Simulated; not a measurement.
# Nb4As8C: the cost of one run

Computed with an electronic-structure code (DFT PBEsol, scalar-relativistic, plane waves, PAW, unless a step's input says otherwise).

5 further runs of the same task are left out: 5 set aside as unsound or not needed.

## 1. Starting point

Symmetry: Cm, No. 8, monoclinic system. Conventional cell: a = 9.333 Å, b = 3.361 Å, c = 28.676 Å, α = 90.00°, β = 90.00°, γ = 90.00°. As (site symmetry m) has 1 As at 2.45 Å and 1 Nb at 2.66 Å in its first shell of neighbours. As (site symmetry m) has 1 As at 2.45 Å and 2 Nb at 2.65 Å in its first shell of neighbours. Around Nb (site symmetry m) lie 8 As at 2.65 to 2.72 Å and 1 Nb at 3.01 Å. As (site symmetry m) is surrounded by 5 Nb at 2.69 to 2.72 Å. Nb (site symmetry m) has 8 As at 2.64 to 2.72 Å and 1 Nb at 3.01 Å in its first shell of neighbours. As (site symmetry m) is surrounded by 3 As at 2.49 to 2.82 Å and 3 Nb at 2.64 to 2.80 Å. Around As (site symmetry m) lie 3 As at 2.49 to 2.82 Å and 3 Nb at 2.65 to 2.66 Å. Only part of the 12 independent sites is listed.

As a file:

```
CELL_PARAMETERS angstrom
3.36141 0.00000 0.00000
-1.68071 4.66658 0.00000
0.00000 0.00000 28.67604
ATOMIC_POSITIONS crystal
As 0.33393 0.66787 0.29641
As 0.07468 0.14935 0.30978
Nb 0.48551 0.97101 0.37499
As 0.76958 0.53916 0.39563
As 0.04764 0.09528 0.44675
Nb 0.33171 0.66343 0.46740
As 0.73907 0.47861 0.53164
As 0.47690 0.95336 0.54688
Nb 0.89930 0.79765 0.61426
As 0.17523 0.34972 0.61647
As 0.34696 0.69273 0.69400
Nb 0.62025 0.24027 0.68108
```

Miller indices refer to the conventional cell of the relaxed bulk, C2/m (No. 12): a = 9.333 Å, b = 3.361 Å, c = 7.773 Å, α = 90.00°, β = 119.38°, γ = 90.00°.

This (001) slab, 11.7 Å thick as cut, with 17 Å of vacuum; its outer planes are Nb (top) and As (bottom), was relaxed beforehand with its lower half held: -56489.5171 eV, work function 4.03 eV (top face), 5.43 eV (bottom face), dipole along +c 0.121 e·Å per cell.

## 2. Start: C, top (As)

input.yaml reads:

```yaml
crystal:
  lattice:
    - [3.3614136304, 0.0, 0.0]
    - [-1.6807068152, 4.6665806813, 0.0]
    - [0.0, 0.0, 30.6760351379]
  atoms:
    - { symbol: As, position: [0.3339346668, 0.6678693337, 0.277089264] }
    - { symbol: As, position: [0.0746752995, 0.1493505991, 0.2895837577] }
    - { symbol: Nb, position: [0.485506875, 0.97101375, 0.3505418123] }
    - { symbol: As, position: [0.7695803234, 0.5391606468, 0.369838955] }
    - { symbol: As, position: [0.0476396093, 0.0952792187, 0.4176250931] }
    - { symbol: Nb, position: [0.3317130578, 0.6634261156, 0.4369222357] }
    - { symbol: As, position: [0.739074563, 0.4786142657, 0.4969779644] }
    - { symbol: As, position: [0.4769015147, 0.9533595892, 0.511226258] }
    - { symbol: Nb, position: [0.8992989665, 0.7976477468, 0.5742140687] }
    - { symbol: As, position: [0.1752287955, 0.3497210207, 0.5762781107] }
    - { symbol: As, position: [0.3469636377, 0.6927284747, 0.6487542776] }
    - { symbol: Nb, position: [0.6202537314, 0.2402714938, 0.6366796194] }
    - { symbol: C, position: [0.3469636377, 0.6927284747, 0.7126478021] }
basis:
  ecutwfc: 420
kpoints:
  mp_grid: { grid: [9, 6, 1] }
hamiltonian:
  xc: pbesol
scf:
  occupations: { method: gaussian, width: 0.1 }
output:
  forces: true
  eigenvalues: true
  write_density: true
  write_potential: true
  elf: true
  volumetric_format: npy
relax:
  adjacent_minimum: "off"
  f_tol: 0.03
  max_steps: 70
  constraints: [{ sites: [0, 1, 2, 3, 4, 5] }]
efield:
  axis: 3
  dipole_correction: true
  ramp_width: 0.04
```

On the command line:

```
$ dft run input.yaml --threads 4 --pin off --max-ram 10240MiB --backend cpu --events-out ev --progress --plain --runs-dir out
```

What time and memory should one allow on 4 threads of Arm Neoverse V2, shared host?

About 15 min, with a peak of 2.2 GiB.
